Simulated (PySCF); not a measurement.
# MnH₄O₄: ligand-field states, part 2 of 2

PySCF 2.14.0. Atoms count from 0. The steps go on from the part before.

## 4. Ligand-field states: state-averaged CASSCF (basis x2c-TZVPall)

The job: settings as JSON, then the geometry in Å.

```
{"job": {"kind": "lf", "basis": "x2c-TZVPall", "nevpt": true}, "charge": 0, "metal": "Mn", "open_shell": "d3"}
Mn     0.000000     0.000000     0.000000
O      1.000844     1.263398     0.714341
H      0.886088     2.161097     0.387280
O     -1.000844    -1.263398     0.714341
H     -0.886088    -2.161097     0.387280
O     -0.860329     1.123135    -1.054754
H     -1.454587     0.626782    -1.630787
O      0.860329    -1.123135    -1.054754
H      1.454587    -0.626782    -1.630787
```

Method: state-averaged CASSCF of the metal d shell, SC-NEVPT2 on the averaged canonical orbitals, state-interaction spin-orbit coupling.

Standard output:

```text
basis functions 196, electrons 61, active (3e, 5o)
stage 1: DIIS on the effective Fock matrix, level shift 0.30
cycle   1  E = -1454.6632387517  dE = -1.455e+03  max|g| = 1.925e+00
cycle   2  E = -1457.3556721212  dE = -2.692e+00  max|g| = 1.071e+00
cycle   3  E = -1459.1229403526  dE = -1.767e+00  max|g| = 3.018e-01
cycle   4  E = -1459.0617315580  dE =  6.121e-02  max|g| = 3.880e-01
cycle   5  E = -1459.0755560080  dE = -1.382e-02  max|g| = 3.952e-01
cycle   6  E = -1459.1698773169  dE = -9.432e-02  max|g| = 1.819e-01
cycle   7  E = -1459.1988945123  dE = -2.902e-02  max|g| = 2.815e-02
cycle   8  E = -1459.1970910928  dE =  1.803e-03  max|g| = 6.360e-02
cycle   9  E = -1459.1984668649  dE = -1.376e-03  max|g| = 5.394e-02
cycle  10  E = -1459.2024296266  dE = -3.963e-03  max|g| = 1.150e-02
cycle  11  E = -1459.1995286651  dE =  2.901e-03  max|g| = 4.960e-02
cycle  12  E = -1459.1782611267  dE =  2.127e-02  max|g| = 1.414e-01
cycle  13  E = -1459.0848172724  dE =  9.344e-02  max|g| = 3.488e-01
cycle  14  E = -1458.6851675642  dE =  3.996e-01  max|g| = 8.368e-01
cycle  15  E = -1457.7820884955  dE =  9.031e-01  max|g| = 1.530e+00
stage 2: quasi-Newton rotations from the point of smallest gradient
cycle  17  E = -1459.2026352297  dE = -2.056e-04  max|g| = 1.291e-02
cycle  18  E = -1459.2028481684  dE = -2.129e-04  max|g| = 6.738e-03
cycle  19  E = -1459.2028688460  dE = -2.068e-05  max|g| = 1.064e-03
cycle  20  E = -1459.2028715362  dE = -2.690e-06  max|g| = 5.684e-04
cycle  21  E = -1459.2028721357  dE = -5.995e-07  max|g| = 1.378e-04
cycle  22  E = -1459.2028721931  dE = -5.737e-08  max|g| = 4.720e-05
cycle  23  E = -1459.2028722038  dE = -1.072e-08  max|g| = 1.163e-05
cycle  24  E = -1459.2028722047  dE = -9.095e-10  max|g| = 5.472e-06
converged average energy = -1459.2028722047

 mult deg   label        CASSCF/cm-1   NEVPT2/cm-1
   4   1   4B                  0.0           0.0
   2   1   2A              16254.8       12630.1
   2   1   2B              18536.5       14226.9
   2   1   2A              15551.5       14580.8
   2   1   2B              16742.1       15369.7
   4   1   4B              12424.6       17375.4
   4   1   4A              13041.7       17869.7
   4   1   4A              14467.7       19551.1
   2   1   2B              21949.1       19764.0
   2   1   2A              22193.9       20286.3
   4   1   4B              16645.0       21389.5
   4   1   4A              25831.8       29319.5
   2   1   2B              28016.9       30945.3
   2   1   2A              29658.0       32444.7
   2   1   2B              30089.2       32519.7
   2   1   2A              29419.6       32870.0
   2   1   2B              30625.0       32965.7
   2   1   2A              33533.1       34500.5
   4   1   4B              28860.7       34968.0
   2   1   2A              32727.8       35079.5
   2   1   2A              33969.8       35515.2
   2   1   2B              34621.7       35877.1
   2   1   2B              35089.1       36863.7
   2   1   2A              34950.1       37973.4
   4   1   4B              32100.3       38450.1
   2   1   2B              37505.5       39955.5
   2   1   2B              40138.4       42460.9
   2   1   2A              39895.1       42880.3
   4   1   4A              35439.3       43173.3
   4   1   4B              40177.0       43317.1
   2   1   2A              42666.8       44636.1
   2   1   2B              43081.2       46181.3
   2   1   2A              49103.1       49939.7
   2   1   2A              46200.1       50872.7
   2   1   2B              47117.0       51327.6
   2   1   2B              49865.2       51881.0
   2   1   2B              48069.0       52773.4
   2   1   2B              51396.7       54232.4
   2   1   2A              50539.1       54234.8
   2   1   2B              56077.6       54895.2
   2   1   2A              52822.2       55327.2
   2   1   2A              53537.4       55723.9
   2   1   2B              54984.5       56359.7
   2   1   2A              57458.2       57670.4
   2   1   2B              59032.4       60240.6
   2   1   2A              72814.6       68296.0
   2   1   2B              74667.3       71166.1
   2   1   2A              77408.2       72381.8
   2   1   2A              80243.2       77036.8
   2   1   2B              81581.6       79189.1

spin-orbit levels / cm-1
      0.00  x2  4B 1.00
     12.53  x2  4B 1.00
  12582.12  x2  2A 0.97
  14221.37  x2  2B 0.91 2A 0.07
  14593.53  x2  2A 0.92 2B 0.06
  15359.23  x2  2B 0.99
  17307.52  x2  4B 0.85 4A 0.13
  17383.46  x2  4B 0.97
  17896.02  x2  4A 0.97
  17972.76  x2  4A 0.85 4B 0.13
  19535.45  x2  4A 0.78 2B 0.18 2A 0.03
  19585.77  x2  4A 0.93 2B 0.05
  19694.48  x2  2B 0.61 4A 0.25 2A 0.13
  20423.14  x2  2A 0.80 2B 0.16
  21424.46  x2  4B 0.99
  21456.76  x2  4B 0.98
  29315.20  x2  4A 0.99
  29336.99  x2  4A 1.00
  30945.57  x2  2B 0.99
  32441.04  x2  2A 0.82 2B 0.16
  32526.64  x2  2B 0.77 2A 0.16
  32836.11  x2  2A 0.67 2B 0.26 2B 0.05
  33032.36  x2  2B 0.71 2A 0.27
  34470.86  x2  2A 0.90 4B 0.08
  34939.66  x2  4B 0.69 2A 0.23 2A 0.04
  34997.67  x2  4B 0.91 2A 0.03
  35152.89  x2  2A 0.73 4B 0.21
  35578.92  x2  2A 0.88 4B 0.09
  35906.80  x2  2B 0.97
  36890.90  x2  2B 0.99
```

It took 16 s on 1 thread of Arm Neoverse V1, shared host; peak memory 0.45 GiB.

Warnings kept with the result: strongly covalent, metal-shell active space is small for this complex.

In short:

```tsv
quantity	value
spin-orbit constant ζ	311 cm⁻¹
```

Powder susceptibility:

```tsv
T (K)	χT (cm³ K/mol)	μ(eff)
2	1.250	3.16
20	1.777	3.77
100	1.829	3.82
300	1.841	3.84
```

## 5. Ligand-field states: state-averaged CASSCF (avg hs)

Settings changed since step 4:

```diff
@@ -1,2 +1,2 @@
-{"job": {"kind": "lf", "basis": "x2c-TZVPall", "nevpt": true}, "charge": 0, "metal": "Mn", "open_shell": "d3"}
+{"job": {"kind": "lf", "basis": {"metal": "x2c-TZVPall", "ligand": "x2c-SVPall"}, "nevpt": true, "avg": "hs"}, "charge": 0, "metal": "Mn", "open_shell": "d3"}
 Mn     0.000000     0.000000     0.000000
```

With the program's defaults for keys left out, this is: state-averaged CASSCF of the metal d shell, SC-NEVPT2 on the averaged canonical orbitals, state-interaction spin-orbit coupling.

Standard output:

```text
basis functions 124, electrons 61, active (3e, 5o)
stage 1: DIIS on the effective Fock matrix, level shift 0.30
cycle   1  E = -1454.6882172785  dE = -1.455e+03  max|g| = 2.248e+00
cycle   2  E = -1457.3205118020  dE = -2.632e+00  max|g| = 1.062e+00
cycle   3  E = -1458.7870633080  dE = -1.467e+00  max|g| = 3.302e-01
cycle   4  E = -1458.8506324841  dE = -6.357e-02  max|g| = 1.922e-01
cycle   5  E = -1458.8791893624  dE = -2.856e-02  max|g| = 7.918e-02
cycle   6  E = -1458.8809077324  dE = -1.718e-03  max|g| = 8.124e-02
cycle   7  E = -1458.8814357921  dE = -5.281e-04  max|g| = 7.783e-02
cycle   8  E = -1458.8823887444  dE = -9.530e-04  max|g| = 5.090e-02
cycle   9  E = -1458.8820954599  dE =  2.933e-04  max|g| = 4.807e-02
cycle  10  E = -1458.8749645887  dE =  7.131e-03  max|g| = 1.084e-01
cycle  11  E = -1458.7540152967  dE =  1.209e-01  max|g| = 4.038e-01
cycle  12  E = -1458.1397927133  dE =  6.142e-01  max|g| = 9.348e-01
cycle  13  E = -1456.9327963208  dE =  1.207e+00  max|g| = 1.665e+00
cycle  14  E = -1455.6772631021  dE =  1.256e+00  max|g| = 2.140e+00
cycle  15  E = -1454.9553555573  dE =  7.219e-01  max|g| = 1.734e+00
stage 2: quasi-Newton rotations from the point of smallest gradient
cycle  17  E = -1458.8859840479  dE = -3.889e-03  max|g| = 4.473e-02
cycle  18  E = -1458.8883160197  dE = -2.332e-03  max|g| = 1.963e-02
cycle  19  E = -1458.8886062688  dE = -2.902e-04  max|g| = 4.184e-03
cycle  20  E = -1458.8886418341  dE = -3.557e-05  max|g| = 2.112e-03
cycle  21  E = -1458.8886482332  dE = -6.399e-06  max|g| = 6.039e-04
cycle  22  E = -1458.8886491320  dE = -8.988e-07  max|g| = 1.698e-04
cycle  23  E = -1458.8886492927  dE = -1.608e-07  max|g| = 6.199e-05
cycle  24  E = -1458.8886493117  dE = -1.896e-08  max|g| = 2.580e-05
cycle  25  E = -1458.8886493162  dE = -4.499e-09  max|g| = 1.017e-05
cycle  26  E = -1458.8886493168  dE = -6.221e-10  max|g| = 3.985e-06
converged average energy = -1458.8886493168

 mult deg   label        CASSCF/cm-1   NEVPT2/cm-1
   4   1   4B                  0.0           0.0
   2   1   2A              16703.9       12940.5
   2   1   2B              18938.7       14558.1
   2   1   2A              16133.9       14757.0
   2   1   2B              17230.2       15670.4
   4   1   4B              12754.7       17776.2
   4   1   4A              13296.9       18240.4
   4   1   4A              14709.3       19969.4
   2   1   2B              22523.5       20062.0
   2   1   2A              22741.8       20763.3
   4   1   4B              16923.4       21907.3
   4   1   4A              26401.2       29915.8
   2   1   2B              28718.8       31546.8
   2   1   2A              30316.3       33055.8
   2   1   2B              30938.7       33107.9
   2   1   2B              31412.1       33416.9
   2   1   2A              30119.0       33462.1
   2   1   2A              34387.9       35060.7
   4   1   4B              29439.2       35455.5
   2   1   2A              33495.1       35725.2
   2   1   2A              34716.8       36097.4
   2   1   2B              35357.3       36636.1
   2   1   2B              35840.9       37600.5
   2   1   2A              35846.6       38735.3
   4   1   4B              32890.9       39167.3
   2   1   2B              38384.5       40687.7
   2   1   2B              41299.4       43220.1
   2   1   2A              40877.1       43603.2
   4   1   4A              36201.0       43873.2
   4   1   4B              40958.5       44150.1
   2   1   2A              43691.8       45469.4
   2   1   2B              44029.0       46908.5
   2   1   2A              50261.7       50939.5
   2   1   2A              47295.1       51699.3
   2   1   2B              48206.5       52253.5
   2   1   2B              51004.1       52694.7
   2   1   2B              49177.5       53777.3
   2   1   2B              52594.6       55104.5
   2   1   2A              51669.1       55145.3
   2   1   2B              57373.2       55963.8
   2   1   2A              54020.3       56146.5
   2   1   2A              54738.5       56811.7
   2   1   2B              56240.3       57413.3
   2   1   2A              58764.1       58719.9
   2   1   2B              60310.1       61283.8
   2   1   2A              74560.3       69473.2
   2   1   2B              76374.6       72277.0
   2   1   2A              79110.7       73574.1
   2   1   2A              82049.8       78257.3
   2   1   2B              83378.6       80467.0

spin-orbit levels / cm-1
      0.00  x2  4B 1.00
     12.78  x2  4B 1.00
  12890.64  x2  2A 0.97
  14532.25  x2  2B 0.80 2A 0.18
  14791.55  x2  2A 0.81 2B 0.17
  15659.46  x2  2B 0.99
  17697.18  x2  4B 0.83 4A 0.15
  17781.97  x2  4B 0.96
  18268.62  x2  4A 0.96
  18356.78  x2  4A 0.83 4B 0.15
  19915.71  x2  2B 0.50 4A 0.43 2A 0.06
  19997.59  x2  4A 0.92 2B 0.06
  20057.10  x2  4A 0.62 2B 0.31 2A 0.06
  20881.50  x2  2A 0.85 2B 0.11
  21943.09  x2  4B 0.99
  21976.00  x2  4B 0.98
  29910.07  x2  4A 0.99
  29933.20  x2  4A 1.00
  31546.22  x2  2B 0.99
  33046.64  x2  2A 0.72 2B 0.24
  33112.11  x2  2B 0.66 2A 0.25 2B 0.03
  33370.73  x2  2B 0.59 2A 0.32 2B 0.07
  33552.15  x2  2A 0.62 2B 0.35
  35024.95  x2  2A 0.87 4B 0.10
  35451.38  x2  4B 0.81 2A 0.09 2A 0.05
  35495.73  x2  4B 0.91 2A 0.05
  35778.58  x2  2A 0.88 4B 0.08
  36160.88  x2  2A 0.90 4B 0.07
  36665.38  x2  2B 0.98
  37627.02  x2  2B 0.99
```

Wall time 6.3 s (1 thread of Arm Neoverse V1, shared host); peak memory 0.4 GiB.

Warnings kept with the result: strongly covalent, metal-shell active space is small for this complex.

In short:

```tsv
quantity	value
spin-orbit constant ζ	320 cm⁻¹
```

Powder susceptibility:

```tsv
T (K)	χT (cm³ K/mol)	μ(eff)
2	1.246	3.16
20	1.774	3.77
100	1.827	3.82
300	1.840	3.84
```

## 6. Ligand field across the series

From the NEVPT2 states (cm⁻¹; the spread is that of the fitted one-electron ligand-field levels):

```tsv
step	setting	ground state	next state	orbital spread	Racah B	ζ	μ(eff), 300 K
3	as given	4B	2A at 12564	23001	947	310	3.84
4	basis x2c-TZVPall	4B	2A at 12630	22483	935	311	3.84
5	avg hs	4B	2A at 12940	22782	954	320	3.84
```

## 7. Summary of results

The summary covers parts 1 to 2.

| quantity | value |
| --- | --- |
| point group | C2 |
| rotational constants (main isotopes) | 4.41, 3.14, 3.10 GHz |
| spin-orbit constant ζ (step 3, state-averaged CASSCF) | 310 cm⁻¹ |
| ground multiplicity, μ(eff) at 300 K (step 3, 4 donors at 1.76 Å) | 4, 3.84 μB |
| ground multiplicity, μ(eff) at 300 K (step 4, 4 donors at 1.76 Å) | 4, 3.84 μB |
| ground multiplicity, μ(eff) at 300 K (step 5, 4 donors at 1.76 Å) | 4, 3.84 μB |

Relaxing lowered the energy by 0.943 eV in 24 steps; the close pair that moved most is Mn0–O1, from 1.720 to 1.763 Å. No frequency check was run at this level, so the end point may be a saddle. In step 3, χT goes from 1.25 at 2 K to 1.84 cm³ K/mol at 300 K, as higher levels fill or mix in. The bonding is strongly covalent, and an active space of the metal's shell alone is small for it, so these values are rough.
